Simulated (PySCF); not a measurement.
# C₃BCl₂F₃: core binding energies at several levels of theory

How much do the core binding energies of C₃BCl₂F₃ (`FC(F)(F)C#CB(Cl)Cl`) depend on the level of theory, and what does each level cost?

The runs use PySCF 2.14.0, with density-fitted response routines of our own; the level of theory stands in each step. All values are computed, except where a source is named. Atoms are numbered from 0 throughout.

## 1. The molecule as given

9 atoms, charge 0, multiplicity 1; geometry from: GFN2-xTB. The atoms were then displaced at random by about 0.01 Å, so the start is not that level's minimum.

Bonds of the start (Å): F0–C1 1.36, C1–F2 1.35, C1–F3 1.33, C1–C4 1.46, C4–C5 1.21, C5–B6 1.53, B6–Cl7 1.72, B6–Cl8 1.71.

## 2. Optimising the geometry at PBE0-D3(BJ)/def2-SVP

Job settings and geometry (Å):

```
{"job": {"xc": "PBE0", "basis": "def2-SVP", "d3": "d3bj", "grid": 1, "shake": 0.01, "kind": "geom"}, "charge": 0, "multiplicity": 1}
F     -2.122040    -1.448270     0.752140
C     -1.852100    -0.295130     0.092480
F     -2.425180    -0.385150    -1.128740
F     -2.434880     0.709830     0.734390
C     -0.407970    -0.072750     0.006030
C      0.780290     0.126020    -0.046970
B      2.294500     0.357320    -0.123330
Cl     2.914390     1.408030    -1.336060
Cl     3.310800    -0.417060     1.016330
```

Started as:

```console
$ OMP_NUM_THREADS=1 python probes_run.py task.json out
```

The driver reads the jobs from task.json and runs them one after another.

Output:

```text
step   0  E = -1357.76660028  max force = 0.022107
step   1  E = -1357.76780005  max force = 0.007211
step   2  E = -1357.76827328  max force = 0.002700
step   3  E = -1357.76840983  max force = 0.001959
step   4  E = -1357.76846839  max force = 0.001644
step   5  E = -1357.76848308  max force = 0.001134
step   6  E = -1357.76848962  max force = 0.000272
optimisation converged
```

Run time: 57 s. Hardware: 1 thread of Arm Neoverse V2, shared host; peak memory 0.55 GiB.

The steps of the relaxation:

| step | energy from step 0 (eV) | largest force component (eV/Å) |
| --- | --- | --- |
| 0 | 0.0000 | 1.1368 |
| 1 | -0.0326 | 0.3708 |
| 2 | -0.0455 | 0.1388 |
| 3 | -0.0492 | 0.1007 |
| 4 | -0.0508 | 0.0845 |
| 5 | -0.0512 | 0.0583 |
| 6 | -0.0514 | 0.0140 |

Close pairs (by a distance rule), those that changed most:

| bond | before (Å) | after (Å) | change (Å) |
| --- | --- | --- | --- |
| B6–Cl8 | 1.712 | 1.741 | +0.029 |
| F0–C1 | 1.356 | 1.330 | -0.026 |
| C1–F2 | 1.352 | 1.330 | -0.022 |
| B6–Cl7 | 1.720 | 1.742 | +0.021 |
| C5–B6 | 1.534 | 1.521 | -0.013 |
| C4–C5 | 1.206 | 1.215 | +0.009 |
| C1–C4 | 1.464 | 1.472 | +0.008 |
| C1–F3 | 1.327 | 1.330 | +0.002 |

The final coordinates are the input of the step that follows.

| at the end point | value |
| --- | --- |
| point group (found at 0.08 Å tolerance) | C1 |
| rotational constants (GHz, main isotopes) | 2.038, 0.448, 0.392 |
| dipole moment (D) | 0.94 |

## 3. X-ray photoelectron lines: SCAN, X2C

Job settings and geometry (Å):

```
{"job": {"kind": "xps"}, "charge": 0, "multiplicity": 1}
F     -2.181719    -1.414988     0.668072
C     -1.870717    -0.286261     0.036795
F     -2.359774    -0.356808    -1.197626
F     -2.471696     0.719308     0.665713
C     -0.414388    -0.075380     0.009798
C      0.785721     0.109821    -0.018972
B      2.288508     0.340641    -0.052339
Cl     2.969385     1.409853    -1.246509
Cl     3.314130    -0.463486     1.102679
```

Level: delta-SCF UKS SCAN, pcX-2 on the ionised atom, pcseg-1 elsewhere, spin-free X2C.

Output:

```text
ground state, core basis on atom 0 (F), 165 functions
  cycle   1  E = -1361.69547889  |g| = 9.34e-01
  cycle   2  E = -1361.37229183  |g| = 1.66e+00
  cycle   3  E = -1361.82177467  |g| = 3.12e-01
  cycle   4  E = -1361.84507747  |g| = 1.28e-01
  cycle   5  E = -1361.84930950  |g| = 3.49e-02
  cycle   6  E = -1361.84960477  |g| = 8.00e-03
  cycle   7  E = -1361.84961917  |g| = 2.87e-03
  cycle   8  E = -1361.84961996  |g| = 1.86e-03
  cycle   9  E = -1361.84961975  |g| = 2.54e-04
  E(ground) = -1361.85739318 Eh
hole in F 1s of atom 0
  cycle   1  E = -1335.43300598  |g| = 2.58e+00
  cycle   2  E = -1333.27986307  |g| = 2.67e+00
  cycle   3  E = -1335.08586945  |g| = 1.35e+00
  cycle   4  E = -1335.99539661  |g| = 8.16e-01
  cycle   5  E = -1336.27227682  |g| = 3.10e-01
  cycle   6  E = -1336.30813330  |g| = 1.59e-01
  cycle   7  E = -1336.32161735  |g| = 4.10e-02
  cycle   8  E = -1336.32228406  |g| = 8.32e-03
  cycle   9  E = -1336.32230268  |g| = 4.48e-03
  cycle  10  E = -1336.32231201  |g| = 1.23e-03
  cycle  11  E = -1336.32231178  |g| = 6.92e-04
  cycle  12  E = -1336.32231209  |g| = 2.98e-04
  E(ion) = -1336.33655726 Eh   <S^2> = 0.7573   hole on atom = 1.000   binding energy = 694.457 eV
ground state, core basis on atom 1 (C), 165 functions
  cycle   1  E = -1361.81802182  |g| = 1.17e-01
  cycle   2  E = -1361.81381054  |g| = 1.85e-01
  cycle   3  E = -1361.81913553  |g| = 4.33e-02
  cycle   4  E = -1361.81922135  |g| = 3.93e-02
  cycle   5  E = -1361.81963155  |g| = 3.39e-03
  cycle   6  E = -1361.81963122  |g| = 6.95e-04
  cycle   7  E = -1361.81963138  |g| = 1.32e-04
  E(ground) = -1361.82366473 Eh
hole in C 1s of atom 1
  cycle   1  E = -1350.27488922  |g| = 1.50e+00
  cycle   2  E = -1335.18667548  |g| = 4.43e+00
  cycle   3  E = -1349.88114971  |g| = 1.20e+00
  cycle   4  E = -1350.51514796  |g| = 8.16e-01
  cycle   5  E = -1350.74016926  |g| = 3.69e-01
  cycle   6  E = -1350.77717536  |g| = 2.52e-01
  cycle   7  E = -1350.81010795  |g| = 1.89e-02
  cycle   8  E = -1350.81019007  |g| = 1.67e-02
  cycle   9  E = -1350.81029696  |g| = 6.45e-03
  cycle  10  E = -1350.81031637  |g| = 2.73e-03
  cycle  11  E = -1350.81032514  |g| = 1.79e-03
  cycle  12  E = -1350.81033016  |g| = 1.24e-03
  cycle  13  E = -1350.81033221  |g| = 9.41e-04
  cycle  14  E = -1350.81033667  |g| = 5.96e-04
  cycle  15  E = -1350.81033660  |g| = 3.76e-04
  E(ion) = -1350.81729750 Eh   <S^2> = 0.7731   hole on atom = 1.000   binding energy = 299.499 eV
ground state, core basis on atom 4 (C), 165 functions
  cycle   1  E = -1361.81149173  |g| = 6.22e-02
  cycle   2  E = -1361.81081550  |g| = 5.76e-02
  cycle   3  E = -1361.81048973  |g| = 6.59e-02
  cycle   4  E = -1361.81161151  |g| = 1.38e-02
  cycle   5  E = -1361.81164425  |g| = 1.23e-03
  cycle   6  E = -1361.81164499  |g| = 4.16e-04
  E(ground) = -1361.81841479 Eh
hole in C 1s of atom 4
  cycle   1  E = -1350.50030928  |g| = 1.52e+00
  cycle   2  E = -1345.92599826  |g| = 2.84e+00
  cycle   3  E = -1350.64600312  |g| = 8.12e-01
  cycle   4  E = -1350.75251725  |g| = 8.31e-01
  cycle   5  E = -1351.05119536  |g| = 2.56e-01
  cycle   6  E = -1351.08288648  |g| = 6.25e-02
  cycle   7  E = -1351.08453226  |g| = 2.75e-02
  cycle   8  E = -1351.08506652  |g| = 1.16e-02
  cycle   9  E = -1351.08530114  |g| = 8.26e-03
  cycle  10  E = -1351.08541996  |g| = 6.68e-03
  cycle  11  E = -1351.08548914  |g| = 3.20e-03
  cycle  12  E = -1351.08549653  |g| = 2.22e-03
  cycle  13  E = -1351.08550033  |g| = 8.88e-04
  cycle  14  E = -1351.08550055  |g| = 2.86e-04
  E(ion) = -1351.09139786 Eh   <S^2> = 0.8546   hole on atom = 1.000   binding energy = 291.897 eV
ground state, core basis on atom 5 (C), 165 functions
  cycle   1  E = -1361.80995343  |g| = 6.09e-02
  cycle   2  E = -1361.80894321  |g| = 6.75e-02
  cycle   3  E = -1361.80909626  |g| = 6.20e-02
  cycle   4  E = -1361.81008753  |g| = 1.07e-02
  cycle   5  E = -1361.81011518  |g| = 1.20e-03
  cycle   6  E = -1361.81011386  |g| = 2.33e-04
  E(ground) = -1361.81656315 Eh
hole in C 1s of atom 5
  cycle   1  E = -1350.51453125  |g| = 1.51e+00
  cycle   2  E = -1348.48145584  |g| = 2.35e+00
  cycle   3  E = -1350.88727272  |g| = 5.60e-01
  cycle   4  E = -1350.93166318  |g| = 5.68e-01
  cycle   5  E = -1351.06993493  |g| = 2.09e-01
  cycle   6  E = -1351.08750906  |g| = 7.73e-02
  cycle   7  E = -1351.09084398  |g| = 1.95e-02
  cycle   8  E = -1351.09131837  |g| = 1.09e-02
  cycle   9  E = -1351.09158200  |g| = 9.34e-03
  cycle  10  E = -1351.09174303  |g| = 6.20e-03
  cycle  11  E = -1351.09183365  |g| = 2.68e-03
  cycle  12  E = -1351.09184425  |g| = 1.82e-03
  cycle  13  E = -1351.09184678  |g| = 1.12e-03
  cycle  14  E = -1351.09184713  |g| = 3.78e-04
  E(ion) = -1351.09692513 Eh   <S^2> = 0.8637   hole on atom = 1.000   binding energy = 291.696 eV
ground state, core basis on atom 6 (B), 165 functions
  cycle   1  E = -1361.80100389  |g| = 6.78e-02
  cycle   2  E = -1361.79677816  |g| = 1.34e-01
  cycle   3  E = -1361.80136431  |g| = 4.11e-02
  cycle   4  E = -1361.80172128  |g| = 1.83e-02
  cycle   5  E = -1361.80181445  |g| = 1.75e-03
  cycle   6  E = -1361.80181451  |g| = 3.34e-04
  E(ground) = -1361.80952609 Eh
hole in B 1s of atom 6
  cycle   1  E = -1354.05937113  |g| = 1.18e+00
  cycle   2  E = -1350.62238609  |g| = 2.54e+00
  cycle   3  E = -1354.14911112  |g| = 7.82e-01
  cycle   4  E = -1354.35186494  |g| = 4.95e-01
  cycle   5  E = -1354.45198322  |g| = 2.62e-01
  cycle   6  E = -1354.47751462  |g| = 1.26e-01
  cycle   7  E = -1354.42537478  |g| = 5.75e-01
  cycle   8  E = -1354.48626197  |g| = 4.52e-02
  cycle   9  E = -1354.48634787  |g| = 2.89e-02
  cycle  10  E = -1354.48675684  |g| = 1.50e-02
  cycle  11  E = -1354.48734789  |g| = 5.21e-02
  cycle  12  E = -1354.48681247  |g| = 5.98e-03
  cycle  13  E = -1354.48683633  |g| = 6.44e-03
  cycle  14  E = -1354.48685639  |g| = 2.14e-03
  cycle  15  E = -1354.48689065  |g| = 1.34e-02
  cycle  16  E = -1354.48687715  |g| = 1.06e-02
  cycle  17  E = -1354.48685822  |g| = 3.83e-03
  cycle  18  E = -1354.48686187  |g| = 5.18e-03
  cycle  19  E = -1354.48686111  |g| = 2.95e-03
  cycle  20  E = -1354.48685930  |g| = 1.90e-03
  cycle  21  E = -1354.48685884  |g| = 1.11e-03
  cycle  22  E = -1354.48685841  |g| = 1.21e-03
  cycle  23  E = -1354.48685978  |g| = 1.61e-03
  cycle  24  E = -1354.48685930  |g| = 1.03e-03
  cycle  25  E = -1354.48685912  |g| = 9.51e-04
  cycle  26  E = -1354.48686161  |g| = 4.10e-03
  cycle  27  E = -1354.48686004  |g| = 1.88e-03
  cycle  28  E = -1354.48686363  |g| = 4.84e-03
  cycle  29  E = -1354.48685929  |g| = 1.36e-03
  cycle  30  E = -1354.48686172  |g| = 3.27e-03
  cycle  31  E = -1354.48685951  |g| = 2.43e-03
  cycle  32  E = -1354.48686030  |g| = 1.36e-03
  cycle  33  E = -1354.48685804  |g| = 4.00e-04
  E(ion) = -1354.49116637 Eh   <S^2> = 0.8228   hole on atom = 0.993   binding energy = 199.143 eV
ground state, core basis on atom 7 (Cl), 176 functions
  cycle   1  E = -1361.99109617  |g| = 4.86e-01
  cycle   2  E = -1361.99122698  |g| = 5.04e-02
  cycle   3  E = -1361.99091179  |g| = 5.19e-02
  cycle   4  E = -1361.99126431  |g| = 2.95e-02
  cycle   5  E = -1361.99147489  |g| = 8.94e-03
  cycle   6  E = -1361.99149647  |g| = 1.45e-03
  cycle   7  E = -1361.99149497  |g| = 2.36e-04
  E(ground) = -1361.98049118 Eh
hole in Cl 1s of atom 7
  cycle   1  E = -1256.75270718  |g| = 5.47e+00
  cycle   2  E = -1256.86273689  |g| = 2.30e+00
  cycle   3  E = -1257.04485458  |g| = 1.29e+00
  cycle   4  E = -1257.67874940  |g| = 7.44e-01
  cycle   5  E = -1257.89839213  |g| = 4.23e-01
  cycle   6  E = -1257.99382307  |g| = 7.86e-02
  cycle   7  E = -1257.99645208  |g| = 4.81e-02
  cycle   8  E = -1257.99794936  |g| = 1.24e-02
  cycle   9  E = -1257.99802960  |g| = 3.92e-03
  cycle  10  E = -1257.99803373  |g| = 1.85e-03
  cycle  11  E = -1257.99803437  |g| = 4.97e-04
  E(ion) = -1257.99602833 Eh   <S^2> = 0.7521   hole on atom = 1.000   binding energy = 2829.561 eV
hole in Cl 2p of atom 7
  cycle   1  E = -1353.88919892  |g| = 1.71e+00
  cycle   2  E = -1353.61506018  |g| = 1.43e+00
  cycle   3  E = -1354.05602232  |g| = 7.07e-01
  cycle   4  E = -1354.26164882  |g| = 4.19e-01
  cycle   5  E = -1354.34280798  |g| = 1.44e-01
  cycle   6  E = -1354.35379778  |g| = 4.75e-02
  cycle   7  E = -1354.35498547  |g| = 1.54e-02
  cycle   8  E = -1354.35512168  |g| = 5.90e-03
  cycle   9  E = -1354.35514280  |g| = 1.64e-03
  cycle  10  E = -1354.35514438  |g| = 5.41e-04
  cycle  11  E = -1354.35514301  |g| = 2.51e-04
  E(ion) = -1354.35288661 Eh   <S^2> = 0.7515   hole on atom = 1.001   binding energy = 207.558 eV
  2p3/2 = 206.972 eV   2p1/2 = 208.626 eV
```

Run time: 51 s. Hardware: 1 thread of Arm Neoverse V2, shared host; peak memory 0.69 GiB.

Binding energies by hole, beside the orbital energy of the ground state; the difference holds orbital relaxation and, for a density functional, its self-interaction error:

| hole | stands for | environment | ΔSCF (eV; 2p as the shell's mean) | −ε (eV) | ⟨S²⟩ |
| --- | --- | --- | --- | --- | --- |
| F1s on F0 | F0, F2, F3 | fluorine of a CF3 group | 694.46 | 668.4 | 0.757 |
| C1s on C1 | C1 | CF3 carbon | 299.50 | 281.8 | 0.773 |
| C1s on C4 | C4 | alkyne carbon | 291.90 (doubtful) | 275.4 | 0.855 |
| C1s on C5 | C5 | alkyne carbon | 291.70 (doubtful) | 275.0 | 0.864 |
| B1s on B6 | B6 | boron bonded to C, 2 Cl | 199.14 | 183.8 | 0.823 |
| Cl1s on Cl7 | Cl7, Cl8 | chlorine bonded to B | 2829.56 | 2764.6 | 0.752 |
| Cl2p on Cl7 | Cl7, Cl8 | chlorine bonded to B | 207.52 | 194.5 | 0.752 |

Each hole run stands for the others of its class of like atoms.

Doubtful: the ion did not converge, its hole moved, or its ⟨S²⟩ is well above 0.75.

With the spin-orbit splitting: Cl7 2p3/2 206.97, 2p1/2 208.63 eV. The table gives each 2p level as the mean over the whole 2p shell (two parts 2p3/2, one part 2p1/2), which differs a little from the single hole in the log.

## 4. Core holes by ΔSCF: B3LYP, X2C

The job, as its differences from that of step 3:

```diff
@@ -1,2 +1,2 @@
-{"job": {"kind": "xps"}, "charge": 0, "multiplicity": 1}
+{"job": {"kind": "xps", "xc": "B3LYP"}, "charge": 0, "multiplicity": 1}
 F     -2.181719    -1.414988     0.668072
```

Level: delta-SCF UKS B3LYP, pcX-2 on the ionised atom, pcseg-1 elsewhere, spin-free X2C.

Output:

```text
ground state, core basis on atom 0 (F), 165 functions
  cycle   1  E = -1361.75440197  |g| = 9.62e-01
  cycle   2  E = -1361.50252500  |g| = 1.57e+00
  cycle   3  E = -1361.91247596  |g| = 2.21e-01
  cycle   4  E = -1361.92264668  |g| = 1.00e-01
  cycle   5  E = -1361.92509248  |g| = 2.54e-02
  cycle   6  E = -1361.92523978  |g| = 3.37e-03
  cycle   7  E = -1361.92523871  |g| = 1.22e-03
  cycle   8  E = -1361.92524244  |g| = 3.85e-04
  E(ground) = -1361.92528876 Eh
hole in F 1s of atom 0
  cycle   1  E = -1335.52109433  |g| = 2.60e+00
  cycle   2  E = -1333.72679618  |g| = 2.65e+00
  cycle   3  E = -1335.63012318  |g| = 1.14e+00
  cycle   4  E = -1336.18761320  |g| = 7.08e-01
  cycle   5  E = -1336.38316991  |g| = 2.55e-01
  cycle   6  E = -1336.41114875  |g| = 1.05e-01
  cycle   7  E = -1336.41620606  |g| = 2.95e-02
  cycle   8  E = -1336.41651136  |g| = 3.89e-03
  cycle   9  E = -1336.41651683  |g| = 2.05e-03
  cycle  10  E = -1336.41651979  |g| = 3.83e-04
  E(ion) = -1336.41660228 Eh   <S^2> = 0.7549   hole on atom = 1.000   binding energy = 694.127 eV
ground state, core basis on atom 1 (C), 165 functions
  cycle   1  E = -1361.88665668  |g| = 9.25e-02
  cycle   2  E = -1361.88486216  |g| = 1.33e-01
  cycle   3  E = -1361.88761607  |g| = 2.43e-02
  cycle   4  E = -1361.88764726  |g| = 2.14e-02
  cycle   5  E = -1361.88776060  |g| = 1.81e-03
  cycle   6  E = -1361.88775900  |g| = 3.04e-04
  E(ground) = -1361.88759854 Eh
hole in C 1s of atom 1
  cycle   1  E = -1350.34768800  |g| = 1.51e+00
  cycle   2  E = -1335.71526876  |g| = 4.41e+00
  cycle   3  E = -1350.27993220  |g| = 9.83e-01
  cycle   4  E = -1350.65631983  |g| = 7.27e-01
  cycle   5  E = -1350.84667121  |g| = 2.54e-01
  cycle   6  E = -1350.86191030  |g| = 1.87e-01
  cycle   7  E = -1350.87868307  |g| = 1.60e-02
  cycle   8  E = -1350.87881104  |g| = 4.75e-03
  cycle   9  E = -1350.87882412  |g| = 2.22e-03
  cycle  10  E = -1350.87882622  |g| = 1.21e-03
  cycle  11  E = -1350.87882555  |g| = 3.16e-04
  E(ion) = -1350.87869480 Eh   <S^2> = 0.7609   hole on atom = 1.000   binding energy = 299.568 eV
ground state, core basis on atom 4 (C), 165 functions
  cycle   1  E = -1361.88119680  |g| = 4.72e-02
  cycle   2  E = -1361.88098762  |g| = 3.66e-02
  cycle   3  E = -1361.88098974  |g| = 3.63e-02
  cycle   4  E = -1361.88129921  |g| = 8.30e-03
  cycle   5  E = -1361.88131807  |g| = 7.95e-04
  cycle   6  E = -1361.88131694  |g| = 2.57e-04
  E(ground) = -1361.88110316 Eh
hole in C 1s of atom 4
  cycle   1  E = -1350.57536635  |g| = 1.52e+00
  cycle   2  E = -1347.92292541  |g| = 2.55e+00
  cycle   3  E = -1350.94675123  |g| = 5.55e-01
  cycle   4  E = -1351.00917463  |g| = 5.37e-01
  cycle   5  E = -1351.13123159  |g| = 1.92e-01
  cycle   6  E = -1351.14812008  |g| = 3.58e-02
  cycle   7  E = -1351.14868651  |g| = 1.40e-02
  cycle   8  E = -1351.14883138  |g| = 5.48e-03
  cycle   9  E = -1351.14889663  |g| = 3.15e-03
  cycle  10  E = -1351.14892688  |g| = 2.49e-03
  cycle  11  E = -1351.14893614  |g| = 5.68e-04
  cycle  12  E = -1351.14893538  |g| = 2.08e-04
  E(ion) = -1351.14871280 Eh   <S^2> = 0.7856   hole on atom = 1.000   binding energy = 292.043 eV
ground state, core basis on atom 5 (C), 165 functions
  cycle   1  E = -1361.87967400  |g| = 5.10e-02
  cycle   2  E = -1361.87837278  |g| = 7.87e-02
  cycle   3  E = -1361.87971495  |g| = 2.74e-02
  cycle   4  E = -1361.87990033  |g| = 2.99e-03
  cycle   5  E = -1361.87990353  |g| = 3.89e-04
  E(ground) = -1361.87964193 Eh
hole in C 1s of atom 5
  cycle   1  E = -1350.58946109  |g| = 1.52e+00
  cycle   2  E = -1349.53888455  |g| = 2.03e+00
  cycle   3  E = -1350.94373395  |g| = 6.80e-01
  cycle   4  E = -1351.09913840  |g| = 3.30e-01
  cycle   5  E = -1351.15107356  |g| = 9.50e-02
  cycle   6  E = -1351.15492646  |g| = 2.67e-02
  cycle   7  E = -1351.15525925  |g| = 7.36e-03
  cycle   8  E = -1351.15533674  |g| = 3.81e-03
  cycle   9  E = -1351.15538858  |g| = 2.30e-03
  cycle  10  E = -1351.15540633  |g| = 1.44e-03
  cycle  11  E = -1351.15540654  |g| = 2.82e-04
  E(ion) = -1351.15514400 Eh   <S^2> = 0.7870   hole on atom = 1.000   binding energy = 291.828 eV
ground state, core basis on atom 6 (B), 165 functions
  cycle   1  E = -1361.87276933  |g| = 4.12e-02
  cycle   2  E = -1361.87254845  |g| = 3.97e-02
  cycle   3  E = -1361.87291532  |g| = 1.72e-02
  cycle   4  E = -1361.87294961  |g| = 1.30e-02
  cycle   5  E = -1361.87299111  |g| = 8.77e-04
  cycle   6  E = -1361.87299419  |g| = 1.27e-04
  E(ground) = -1361.87265850 Eh
hole in B 1s of atom 6
  cycle   1  E = -1354.11384813  |g| = 1.18e+00
  cycle   2  E = -1351.93486482  |g| = 2.25e+00
  cycle   3  E = -1354.36850352  |g| = 5.75e-01
  cycle   4  E = -1354.45493533  |g| = 4.23e-01
  cycle   5  E = -1354.53755660  |g| = 1.43e-01
  cycle   6  E = -1354.54513603  |g| = 5.44e-02
  cycle   7  E = -1354.54652962  |g| = 1.34e-02
  cycle   8  E = -1354.54784179  |g| = 2.83e-02
  cycle   9  E = -1354.54663750  |g| = 6.03e-03
  cycle  10  E = -1354.54667277  |g| = 3.76e-03
  cycle  11  E = -1354.54661137  |g| = 3.21e-03
  cycle  12  E = -1354.54653189  |g| = 3.84e-03
  cycle  13  E = -1354.54653858  |g| = 3.21e-03
  cycle  14  E = -1354.54658124  |g| = 2.45e-03
  cycle  15  E = -1354.54653868  |g| = 2.07e-03
  cycle  16  E = -1354.54653825  |g| = 1.51e-03
  cycle  17  E = -1354.54653800  |g| = 7.38e-04
  cycle  18  E = -1354.54653725  |g| = 4.02e-04
  E(ion) = -1354.54619874 Eh   <S^2> = 0.7708   hole on atom = 1.000   binding energy = 199.363 eV
ground state, core basis on atom 7 (Cl), 176 functions
  cycle   1  E = -1362.06024463  |g| = 2.64e-01
  cycle   2  E = -1362.06036726  |g| = 4.16e-02
  cycle   3  E = -1362.06017882  |g| = 3.84e-02
  cycle   4  E = -1362.06036368  |g| = 2.45e-02
  cycle   5  E = -1362.06051026  |g| = 3.08e-03
  cycle   6  E = -1362.06051708  |g| = 4.21e-04
  E(ground) = -1362.06027665 Eh
hole in Cl 1s of atom 7
  cycle   1  E = -1256.91625415  |g| = 5.52e+00
  cycle   2  E = -1257.39349937  |g| = 2.15e+00
  cycle   3  E = -1257.79814875  |g| = 8.64e-01
  cycle   4  E = -1257.95205938  |g| = 6.16e-01
  cycle   5  E = -1258.14549353  |g| = 1.95e-01
  cycle   6  E = -1258.16370700  |g| = 4.26e-02
  cycle   7  E = -1258.16467685  |g| = 1.57e-02
  cycle   8  E = -1258.16481241  |g| = 3.58e-03
  cycle   9  E = -1258.16481835  |g| = 6.63e-04
  cycle  10  E = -1258.16481820  |g| = 3.21e-04
  E(ion) = -1258.16466844 Eh   <S^2> = 0.7512   hole on atom = 1.000   binding energy = 2827.144 eV
hole in Cl 2p of atom 7
  cycle   1  E = -1353.98250385  |g| = 1.66e+00
  cycle   2  E = -1353.99640706  |g| = 1.23e+00
  cycle   3  E = -1354.33807522  |g| = 4.35e-01
  cycle   4  E = -1354.40825975  |g| = 2.66e-01
  cycle   5  E = -1354.44122008  |g| = 8.27e-02
  cycle   6  E = -1354.44486604  |g| = 1.93e-02
  cycle   7  E = -1354.44505138  |g| = 4.22e-03
  cycle   8  E = -1354.44506189  |g| = 1.27e-03
  cycle   9  E = -1354.44506108  |g| = 4.46e-04
  E(ion) = -1354.44486037 Eh   <S^2> = 0.7519   hole on atom = 1.001   binding energy = 207.226 eV
  2p3/2 = 206.585 eV   2p1/2 = 208.235 eV
```

Run time: 90 s. Hardware: 1 thread of Arm Neoverse V2, shared host; peak memory 0.75 GiB.

Binding energies by hole, beside the orbital energy of the ground state; the difference holds orbital relaxation and, for a density functional, its self-interaction error:

| hole | stands for | environment | ΔSCF (eV; 2p as the shell's mean) | −ε (eV) | ⟨S²⟩ |
| --- | --- | --- | --- | --- | --- |
| F1s on F0 | F0, F2, F3 | fluorine of a CF3 group | 694.13 | 673.8 | 0.755 |
| C1s on C1 | C1 | CF3 carbon | 299.57 | 285.1 | 0.761 |
| C1s on C4 | C4 | alkyne carbon | 292.04 | 278.7 | 0.786 |
| C1s on C5 | C5 | alkyne carbon | 291.83 | 278.3 | 0.787 |
| B1s on B6 | B6 | boron bonded to C, 2 Cl | 199.36 | 187.4 | 0.771 |
| Cl1s on Cl7 | Cl7, Cl8 | chlorine bonded to B | 2827.14 | 2773.0 | 0.751 |
| Cl2p on Cl7 | Cl7, Cl8 | chlorine bonded to B | 207.14 | 197.2 | 0.752 |

Each hole run stands for the others of its class of like atoms.

With the spin-orbit splitting: Cl7 2p3/2 206.59, 2p1/2 208.24 eV. The table gives each 2p level as the mean over the whole 2p shell (two parts 2p3/2, one part 2p1/2), which differs a little from the single hole in the log.

(Part 1 of 4 ends here.)
